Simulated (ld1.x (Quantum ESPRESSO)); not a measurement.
# How the rcutus of the p waves shapes a PAW potential for Sm

Aim: generate and test one potential in full, then change the rcutus of the p waves and see what happens to hardness, ghosts and transferability.

The numbers are computed with ld1.x (Quantum ESPRESSO) 7.5 (PBEsol, scalar-relativistic, spin-unpolarised reference atom).

2 further runs of the same task are left out: 2 that didn't finish.

## (1) Starting point

The settings as typed:

```json
{
  "element": "samarium (Sm, Z = 62)",
  "type": "PAW",
  "frozen core": "[Kr] 4d10",
  "valence charge": "16",
  "reference configuration": "4f6 5s2 5p6 5d0 6s0 6p0 (charge +2)",
  "partial waves": "5s (bound): rcut 1.80, rcutus 2.00 bohr; 6s (bound, empty): rcut 1.80, rcutus 2.00 bohr; 5p (bound): rcut 2.38, rcutus 2.52 bohr; 6p (bound, empty): rcut 2.38, rcutus 2.52 bohr; 5d (bound, empty): rcut 2.75, rcutus 3.75 bohr; 5d channel at -0.5 Ry: rcut 2.75, rcutus 3.75 bohr; 4f (bound): rcut 1.20, rcutus 1.50 bohr; 4f channel at -0.25 Ry: rcut 1.20, rcutus 1.50 bohr",
  "local potential": "all-electron potential smoothed inside 2.70 bohr (lloc = -1)",
  "core correction": "Bessel-smoothed model core inside 0.80 bohr",
  "augmentation charge": "BESSEL, radius 1.30 bohr"
}
```

## (2) The first potential

The input, Sm.in:

```
 &input
   title='Sm', zed=62., rel=1, dft='PBESOL', iswitch=3,
   config='[Xe] 4f6 5d0 6s0 6p0',
   nld=4, rlderiv=4.05, eminld=-6.0, emaxld=5.0, deld=0.02
 /
 &inputp
   pseudotype=3, lpaw=.true., tm=.true., lloc=-1, rcloc=2.70,
   nlcc=.true., new_core_ps=.true., rcore=0.80,
   which_augfun='BESSEL', rmatch_augfun=1.30,
   file_pseudopw='Sm.UPF', file_wfcaegen='ae.wfc', file_wfcncgen='nc.wfc', file_beta='beta', file_chi='chi', file_wfcusgen='us.wfc'
 /
8
5S  1  0   2.00   0.00  1.80  2.00  0.0
6S  2  0   0.00   0.00  1.80  2.00  0.0
5P  2  1   6.00   0.00  2.38  2.52  0.0
6P  3  1   0.00   0.00  2.38  2.52  0.0
5D  3  2   0.00   0.00  2.75  3.75  0.0
5D  3  2   0.00  -0.50  2.75  3.75  0.0
4F  4  3   6.00   0.00  1.20  1.50  0.0
4F  4  3   0.00  -0.25  1.20  1.50  0.0
 &test
   configts(1)='4f6 5s2 5p6 5d0 6s0 6p0'
 /
```

Run with:

```console
$ ld1.x < Sm.in > Sm.out
```

Output in Sm.out (without the banner and most projector matrices):

```text
     Program LD1 v.7.5
     --------------------------- All-electron run ----------------------------

     Sm
     scalar relativistic calculation

     atomic number is 62.00
     dft =PBESOL   lsd =0 sic =0 latt =0  beta=0.20 tr2=1.0E-14
     Exchange-correlation= PBESOL
                           (   1   4  10   8   0   0   0)
     mesh =1259 r(mesh) =  99.27220 a.u. xmin = -7.00 dx = 0.01250
     1 Ry =  13.60569312 eV, c = 137.03599908

     n l     nl                  e(Ry)          e(Ha)          e(eV)
     1 0     1S 1( 2.00)     -3430.4405     -1715.2202    -46673.5201
     2 0     2S 1( 2.00)      -561.4026      -280.7013     -7638.2719
     2 1     2P 1( 6.00)      -500.9453      -250.4727     -6815.7082
     3 0     3S 1( 2.00)      -123.7378       -61.8689     -1683.5390
     3 1     3P 1( 6.00)      -104.8416       -52.4208     -1426.4428
     4 0     4S 1( 2.00)       -25.3468       -12.6734      -344.8606
     4 1     4P 1( 6.00)       -19.1376        -9.5688      -260.3803
     3 2     3D 1(10.00)       -79.2525       -39.6262     -1078.2848
     5 0     5S 1( 2.00)        -4.1660        -2.0830       -56.6810
     5 1     5P 1( 6.00)        -2.6865        -1.3432       -36.5510
     4 2     4D 1(10.00)       -10.4300        -5.2150      -141.9071
     4 3     4F 1( 6.00)        -1.1566        -0.5783       -15.7368
     5 2     5D 1( 0.00)        -0.9966        -0.4983       -13.5596
     6 0     6S 1( 0.00)        -1.0003        -0.5001       -13.6093
     6 1     6P 1( 0.00)        -0.7098        -0.3549        -9.6568

     final scf error:  2.2E-15 reached in  32 iterations

     Etot =  -20845.827766 Ry,  -10422.913883 Ha, -283621.935478 eV

     Ekin =   22282.948769 Ry,   11141.474385 Ha,  303174.962828 eV
     Encl =  -50698.583241 Ry,  -25349.291621 Ha, -689789.365353 eV
     Eh   =    8032.372793 Ry,    4016.186397 Ha,  109285.999271 eV
     Exc  =    -462.566087 Ry,    -231.283043 Ha,   -6293.532223 eV

     normalization and overlap integrals

     s(1S/1S) =  1.000000  <r> =   0.0227  <r2> =    0.0007  r(max) =   0.0144
     s(2S/2S) =  1.000000  <r> =   0.0970  <r2> =    0.0111  r(max) =   0.0819
     s(2P/2P) =  1.000000  <r> =   0.0855  <r2> =    0.0089  r(max) =   0.0662
     s(3S/3S) =  1.000000  <r> =   0.2550  <r2> =    0.0743  r(max) =   0.2341
     s(3P/3P) =  1.000000  <r> =   0.2534  <r2> =    0.0744  r(max) =   0.2283
     s(4S/4S) =  1.000000  <r> =   0.5793  <r2> =    0.3788  r(max) =   0.5408
     s(4P/4P) =  1.000000  <r> =   0.6135  <r2> =    0.4281  r(max) =   0.5615
     s(3D/3D) =  1.000000  <r> =   0.2310  <r2> =    0.0628  r(max) =   0.1869
     s(5S/5S) =  1.000000  <r> =   1.4074  <r2> =    2.2278  r(max) =   1.2654
     s(5P/5P) =  1.000000  <r> =   1.6458  <r2> =    3.0706  r(max) =   1.4339
     s(4D/4D) =  1.000000  <r> =   0.6711  <r2> =    0.5229  r(max) =   0.5903
     s(4F/4F) =  1.000000  <r> =   0.9917  <r2> =    1.3307  r(max) =   0.6129
     s(5D/5D) =  1.000000  <r> =   2.5304  <r2> =    7.4651  r(max) =   2.0347
     s(6S/6S) =  1.000000  <r> =   3.5641  <r2> =   14.1923  r(max) =   3.2312
     s(6P/6P) =  1.000000  <r> =   4.3640  <r2> =   21.3090  r(max) =   3.9466

     ------------------------ End of All-electron run ------------------------

     --------------------- Generating PAW atomic setup --------------------

      Generating local potential from pseudized AE potential:
      Matching radius rcloc =   2.7000

      Local pseudo, rcloc= 2.712 Estimated cut-off energy=     3.17 Ry

      Computing core charge for nlcc:

       r > 0.81 : true rho core
      Core charge pseudized with two Bessel functions
      Integrated core pseudo-charge :  27.06
      Wfc-us  5S rcutus= 2.009  Estimated cut-off energy=    13.22 Ry
      Wfc-us  6S rcutus= 2.009  Estimated cut-off energy=    25.75 Ry
      Wfc-us  5P rcutus= 2.516  Estimated cut-off energy=    13.44 Ry
      Wfc-us  6P rcutus= 2.516  Estimated cut-off energy=    24.91 Ry
      Wfc-us  5D rcutus= 3.754  Estimated cut-off energy=     8.46 Ry
      Wfc-us  5D rcutus= 3.754  Estimated cut-off energy=    14.46 Ry
      Wfc-us  4F rcutus= 1.489  Estimated cut-off energy=    71.50 Ry
      Wfc-us  4F rcutus= 1.489  Estimated cut-off energy=    93.25 Ry

     Required augmentation: BESSEL   radius:    1.300000
     Suggested rho cutoff for augmentation:  89.58 Ry

     Estimated PAW energy = -595.235148 Ryd

     The PAW screened D coefficients
     3.35149     1.45161     0.00000     0.00000     0.00000     0.00000
     0.00000     0.00000
     1.45161     0.58785     0.00000     0.00000     0.00000     0.00000
     0.00000     0.00000
     0.00000     0.00000    -0.44650     0.35088     0.00000     0.00000
     0.00000     0.00000
     0.00000     0.00000     0.35088     0.08806     0.00000     0.00000
     0.00000     0.00000
     0.00000     0.00000     0.00000     0.00000    -0.42739    -0.03114
     0.00000     0.00000
     0.00000     0.00000     0.00000     0.00000    -0.03114    -0.02387
     0.00000     0.00000
     0.00000     0.00000     0.00000     0.00000     0.00000     0.00000
    -3.92356    -2.00197
     0.00000     0.00000     0.00000     0.00000     0.00000     0.00000
    -2.00197    -1.08385

     The PAW descreened D coefficients (US)
    -2.28782    -0.93737     0.00000     0.00000     0.00000     0.00000
     0.00000     0.00000
    -0.93737    -0.46994     0.00000     0.00000     0.00000     0.00000
     0.00000     0.00000
     0.00000     0.00000    -0.16376    -1.27743     0.00000     0.00000
     0.00000     0.00000
     0.00000     0.00000    -1.27743    -1.52124     0.00000     0.00000
     0.00000     0.00000
     0.00000     0.00000     0.00000     0.00000     3.49830     0.16978
     0.00000     0.00000
     0.00000     0.00000     0.00000     0.00000     0.16978    -2.21809
     0.00000     0.00000
     0.00000     0.00000     0.00000     0.00000     0.00000     0.00000
    -0.76250    -0.14972
     0.00000     0.00000     0.00000     0.00000     0.00000     0.00000
    -0.14972     0.01032

     ------------------- End of pseudopotential generation -------------------

     [... the all-electron block is printed once more ...]


     Computing logarithmic derivative in   4.07200
     Computing logarithmic derivative in   4.07200
     Computing the partial wave expansion
     R is outside the sphere for l=    0 j= 0.00
     R is outside the sphere for l=    0 j= 0.00
     R is outside the sphere for l=    1 j= 0.00
     R is outside the sphere for l=    1 j= 0.00
     R is outside the sphere for l=    2 j= 0.00
     R is outside the sphere for l=    2 j= 0.00
     R is outside the sphere for l=    3 j= 0.00
     R is outside the sphere for l=    3 j= 0.00

     ---------------------- Testing the pseudopotential ----------------------

     Sm
     scalar relativistic calculation

     atomic number is 62.00   valence charge is 16.00
     dft = SLA  PW   PSX  PSC   lsd =0 sic =0 latt =0  beta=0.20 tr2=1.0E-14
     mesh =1259 r(mesh) =  99.27220 xmin = -7.00 dx = 0.01250

     n l     nl             e AE (Ry)        e PS (Ry)    De AE-PS (Ry)
     4 3     4F   1( 6.00)       -1.15663       -1.15664        0.00000
     1 0     5S   1( 2.00)       -4.16597       -4.16597       -0.00000
     2 1     5P   1( 6.00)       -2.68645       -2.68645        0.00000
     3 2     5D   1( 0.00)       -0.99661       -0.99661        0.00000
     2 0     6S   1( 0.00)       -1.00026       -1.00027        0.00000
     3 1     6P   1( 0.00)       -0.70976       -0.70976        0.00000

     eps = 2.3E-15  iter =  4

     Etot =  -20845.827766 Ry,  -10422.913883 Ha, -283621.935478 eV
     Etotps =  -595.235146 Ry,    -297.617573 Ha,   -8098.586731 eV

     Ekin =     315.092250 Ry,     157.546125 Ha,    4287.048463 eV
     Encl =    -582.070552 Ry,    -291.035276 Ha,   -7919.473308 eV
     Ehrt =     134.309241 Ry,      67.154620 Ha,    1827.370314 eV
     Ecxc =    -462.566085 Ry,    -231.283042 Ha,   -6293.532201 eV
     (Ecc =     -96.484411 Ry,     -48.242205 Ha,   -1312.737287 eV)

     ---------------------- End of pseudopotential test ----------------------
```

Wall time 2.5 s (1 thread, shared host). (Generation and the later configuration tests together.)

All-electron and pseudo partial waves u(r) = r·R(r), from the program's wave files:

```
r (bohr)    6p AE    6p PS
   0.188  -0.1120  -0.0430
   0.375   0.1167  -0.1574
   0.562   0.1383  -0.3074
   0.750  -0.0304  -0.4477
   0.938  -0.1901  -0.5364
   1.125  -0.2733  -0.5505
   1.312  -0.2819  -0.4903
   1.500  -0.2354  -0.3743
   1.688  -0.1547  -0.2315
   1.875  -0.0571  -0.0893
   2.062   0.0457   0.0373
   2.250   0.1461   0.1454
   2.438   0.2384   0.2384
   2.625   0.3194   0.3194
   2.812   0.3883   0.3883
   3.000   0.4451   0.4451
   3.188   0.4898   0.4898
   3.375   0.5227   0.5227
   3.562   0.5451   0.5451
   3.750   0.5579   0.5579
   3.938   0.5622   0.5622
   4.125   0.5591   0.5591
   4.312   0.5499   0.5499
   4.500   0.5355   0.5355
   4.688   0.5171   0.5171
   4.875   0.4959   0.4959
```

## (3) Configuration tests

The input, Sm.test.in:

```
 &input
   title='Sm', zed=62., rel=1, dft='PBESOL', iswitch=2,
   config='[Xe] 4f6 5d0 6s0 6p0'
 /
 &test
   file_pseudo='Sm.UPF', nconf=8,
   configts(1)='4f6 5s2 5p6 5d0 6s0 6p0',
   configts(2)='4f6 5s2 5p6 5d0 6s2 6p0',
   configts(3)='4f6 5s2 5p6 5d0 6s1 6p0',
   configts(4)='4f5 5s2 5p6 5d0 6s0 6p0',
   configts(5)='4f6 5s2 5p5 5d0 6s2 6p0',
   configts(6)='4f5 5s2 5p6 5d1 6s2 6p0',
   configts(7)='4f6 5s2 5p6 5d0 6s1.5 6p0',
   configts(8)='4f5 5s2 5p6 5d1 6s1 6p0'
 /
```

Run with:

```console
$ ld1.x < Sm.test.in > Sm.test.out
```

Sm.test.out, the pseudopotential blocks, each with the warnings that came before it:

```text
     ---------------------- Testing the pseudopotential ----------------------

     Sm
     scalar relativistic calculation

     atomic number is 62.00   valence charge is 16.00
     dft =SLA  PW   PSX  PSC   lsd =0 sic =0 latt =0  beta=0.20 tr2=1.0E-14
     mesh =1259 r(mesh) =  99.27220 xmin = -7.00 dx = 0.01250

     n l     nl             e AE (Ry)        e PS (Ry)    De AE-PS (Ry)
     4 3     4F   1( 6.00)       -1.15663       -1.15664        0.00000
     1 0     5S   1( 2.00)       -4.16597       -4.16597       -0.00000
     2 1     5P   1( 6.00)       -2.68645       -2.68645        0.00000
     3 2     5D   1( 0.00)       -0.99661       -0.99661        0.00000
     2 0     6S   1( 0.00)       -1.00026       -1.00027        0.00000
     3 1     6P   1( 0.00)       -0.70976       -0.70976        0.00000

     eps = 2.1E-15  iter =  4

     Etot =  -20845.827766 Ry,  -10422.913883 Ha, -283621.935472 eV
     Etotps =  -595.235146 Ry,    -297.617573 Ha,   -8098.586732 eV

     Ekin =     315.092250 Ry,     157.546125 Ha,    4287.048463 eV
     Encl =    -582.070552 Ry,    -291.035276 Ha,   -7919.473309 eV
     Ehrt =     134.309241 Ry,      67.154620 Ha,    1827.370315 eV
     Ecxc =    -462.566085 Ry,    -231.283042 Ha,   -6293.532201 eV
     (Ecc =     -96.484411 Ry,     -48.242205 Ha,   -1312.737287 eV)

     ---------------------- End of pseudopotential test ----------------------

     ---------------------- Testing the pseudopotential ----------------------

     Sm
     [...]
     n l     nl             e AE (Ry)        e PS (Ry)    De AE-PS (Ry)
     4 3     4F   1( 6.00)       -0.18435       -0.18453        0.00017
     1 0     5S   1( 2.00)       -3.18243       -3.18214       -0.00028
     2 1     5P   1( 6.00)       -1.70850       -1.70775       -0.00075
     3 2     5D   1( 0.00)       -0.12488       -0.12683        0.00195
     2 0     6S   1( 2.00)       -0.26463       -0.26456       -0.00006
     3 1     6P   1( 0.00)       -0.08758       -0.08788        0.00030

     eps = 6.8E-15  iter = 17

     Etot =  -20847.073605 Ry,  -10423.536802 Ha, -283638.885978 eV
     Etotps =  -596.481309 Ry,    -298.240655 Ha,   -8115.541647 eV
     dEtot_ae =      -1.245839 Ry
     dEtot_ps =      -1.246163 Ry,   Delta E=       0.000324 Ry

     [...]
     ---------------------- End of pseudopotential test ----------------------

     ---------------------- Testing the pseudopotential ----------------------

     Sm
     [...]
     n l     nl             e AE (Ry)        e PS (Ry)    De AE-PS (Ry)
     4 3     4F   1( 6.00)       -0.63325       -0.63322       -0.00003
     1 0     5S   1( 2.00)       -3.63642       -3.63622       -0.00021
     2 1     5P   1( 6.00)       -2.16131       -2.16080       -0.00051
     3 2     5D   1( 0.00)       -0.53032       -0.52996       -0.00036
     2 0     6S   1( 1.00)       -0.61850       -0.61841       -0.00009
     3 1     6P   1( 0.00)       -0.38770       -0.38793        0.00023

     eps = 4.0E-15  iter = 18

     Etot =  -20846.635297 Ry,  -10423.317649 Ha, -283632.922500 eV
     Etotps =  -596.042909 Ry,    -298.021454 Ha,   -8109.576902 eV
     dEtot_ae =      -0.807532 Ry
     dEtot_ps =      -0.807763 Ry,   Delta E=       0.000231 Ry

     [...]
     ---------------------- End of pseudopotential test ----------------------

     Warning: n=1, l=0 expected 0 nodes, found 1
     Warning: n=4, l=3 expected 0 nodes, found 1
     ---------------------- Testing the pseudopotential ----------------------

     Sm
     [...]
     n l     nl             e AE (Ry)        e PS (Ry)    De AE-PS (Ry)
     4 3     4F   1( 5.00)       -2.38652       -2.44800        0.06148  !
     1 0     5S   1( 2.00)       -5.22810       -5.22769       -0.00041
     2 1     5P   1( 6.00)       -3.67708       -3.68683        0.00975  !
     3 2     5D   1( 0.00)       -1.79381       -1.79610        0.00228
     2 0     6S   1( 0.00)       -1.59950       -1.58430       -0.01520  !
     3 1     6P   1( 0.00)       -1.22444       -1.23780        0.01336  !

     eps = 1.6E-15  iter = 16

     Etot =  -20844.072443 Ry,  -10422.036221 Ha, -283598.053092 eV
     Etotps =  -593.457941 Ry,    -296.728970 Ha,   -8074.406625 eV
     dEtot_ae =       1.755323 Ry
     dEtot_ps =       1.777205 Ry,   Delta E=      -0.021883 Ry

     [...]
     ---------------------- End of pseudopotential test ----------------------

     ---------------------- Testing the pseudopotential ----------------------

     Sm
     [...]
     n l     nl             e AE (Ry)        e PS (Ry)    De AE-PS (Ry)
     4 3     4F   1( 6.00)       -0.97749       -0.98444        0.00695  !
     1 0     5S   1( 2.00)       -3.96746       -3.96966        0.00219
     2 1     5P   1( 5.00)       -2.45963       -2.46324        0.00361
     3 2     5D   1( 0.00)       -0.72046       -0.72455        0.00409
     2 0     6S   1( 2.00)       -0.73046       -0.73075        0.00030
     3 1     6P   1( 0.00)       -0.46127       -0.46041       -0.00086

     eps = 4.5E-16  iter = 17

     Etot =  -20845.001598 Ry,  -10422.500799 Ha, -283610.694887 eV
     Etotps =  -594.406342 Ry,    -297.203171 Ha,   -8087.310286 eV
     dEtot_ae =       0.826168 Ry
     dEtot_ps =       0.828804 Ry,   Delta E=      -0.002636 Ry

     [...]
     ---------------------- End of pseudopotential test ----------------------
```

3 tests gave no usable energy difference (4f5 5s2 5p6 5d1 6s2 6p0; 4f6 5s2 5p6 5d0 6s1.5 6p0; 4f5 5s2 5p6 5d1 6s1 6p0); the test run stopped with "negative rho".

Energies count from the reference configuration 4f6 5s2 5p6 5d0 6s0 6p0; the error is all-electron less pseudo. A star marks tests that logged a warning.

| valence configuration | charge | ΔE all-electron (eV) | error AE − PS (meV) |
| --- | --- | --- | --- |
| 4f6 5s2 5p6 5d0 6s2 6p0 | 0 | -16.951 | +4.4 |
| 4f6 5s2 5p6 5d0 6s1 6p0 | +1 | -10.987 | +3.1 |
| 4f5 5s2 5p6 5d0 6s0 6p0 * | +3 | 23.882 | -298 |
| 4f6 5s2 5p5 5d0 6s2 6p0 | +1 | 11.241 | -36 |

## (4) Scattering by logarithmic derivatives

Taken from the files of the generation run. The phase is arctan(r·u′/u) with u = r·R, unwrapped, with energies in Ry. A pole is an energy at which the radial function vanishes at the test radius. The pseudo phase is shifted by a multiple of π to meet the all-electron one at the reference energy. Levels narrower than the energy grid can be missing from the poles. Left out: s, d, where the overlap operator is not positive , so their phases aren't trusted. The last column is the largest difference on the grid between −1 and +1 Ry.

```tsv
channel	radius (bohr)	reference (Ry)	poles AE	poles PS	window around the reference with phases within 0.05 rad (Ry)	largest difference near zero (rad)
p	4.07	-0.71	-2.67, 0.36, 4.28	-2.67, 0.30, 2.13	below 0.8	0.047
f	4.07	-1.16	-1.14, 0.90, 3.85	-1.14, 0.90, 3.94	below 2.0	0.000
```

Phases (rad) along the scan:

```csv
E (Ry),p AE,p PS,f AE,f PS
-6.00,1.460,1.460,1.467,1.467
-5.48,1.454,1.454,1.462,1.462
-4.96,1.446,1.446,1.456,1.456
-4.44,1.436,1.436,1.449,1.449
-3.92,1.424,1.424,1.440,1.440
-3.40,1.406,1.406,1.429,1.429
-2.88,1.368,1.367,1.415,1.415
-2.36,-1.770,-1.770,1.396,1.396
-1.84,-1.834,-1.835,1.367,1.367
-1.32,-1.976,-1.977,1.308,1.308
-0.80,-2.820,-2.821,-1.903,-1.903
-0.28,-4.452,-4.455,-2.278,-2.277
0.24,-4.685,-4.697,-4.243,-4.243
0.76,-4.790,-4.836,-4.666,-4.666
1.28,-4.903,-5.769,-4.816,-4.815
1.80,-5.225,-7.764,-5.054,-5.045
2.32,-7.182,-7.887,-7.031,-6.944
2.84,-7.660,-7.971,-7.680,-7.667
3.36,-7.770,-8.105,-7.797,-7.788
3.88,-7.824,-8.685,-7.857,-7.849
4.40,-7.863,-10.492,-7.910,-7.896
4.92,-7.898,-10.792,-7.981,-7.952
```

## (5) Plane-wave convergence, by spherical Bessel functions

A separate test, outside the generator: the pseudo-atom's Hamiltonian at the reference potential is diagonalised in spherical Bessel functions j_l(qr) that vanish at 20 bohr, with q² up to the cutoff.

No cutoffs are read. The overlap operator is not positive in s, d (lowest eigenvalue -61.214), so the test is not defined there. The ghost test is not conclusive.

(Part 1 of 2 ends here.)
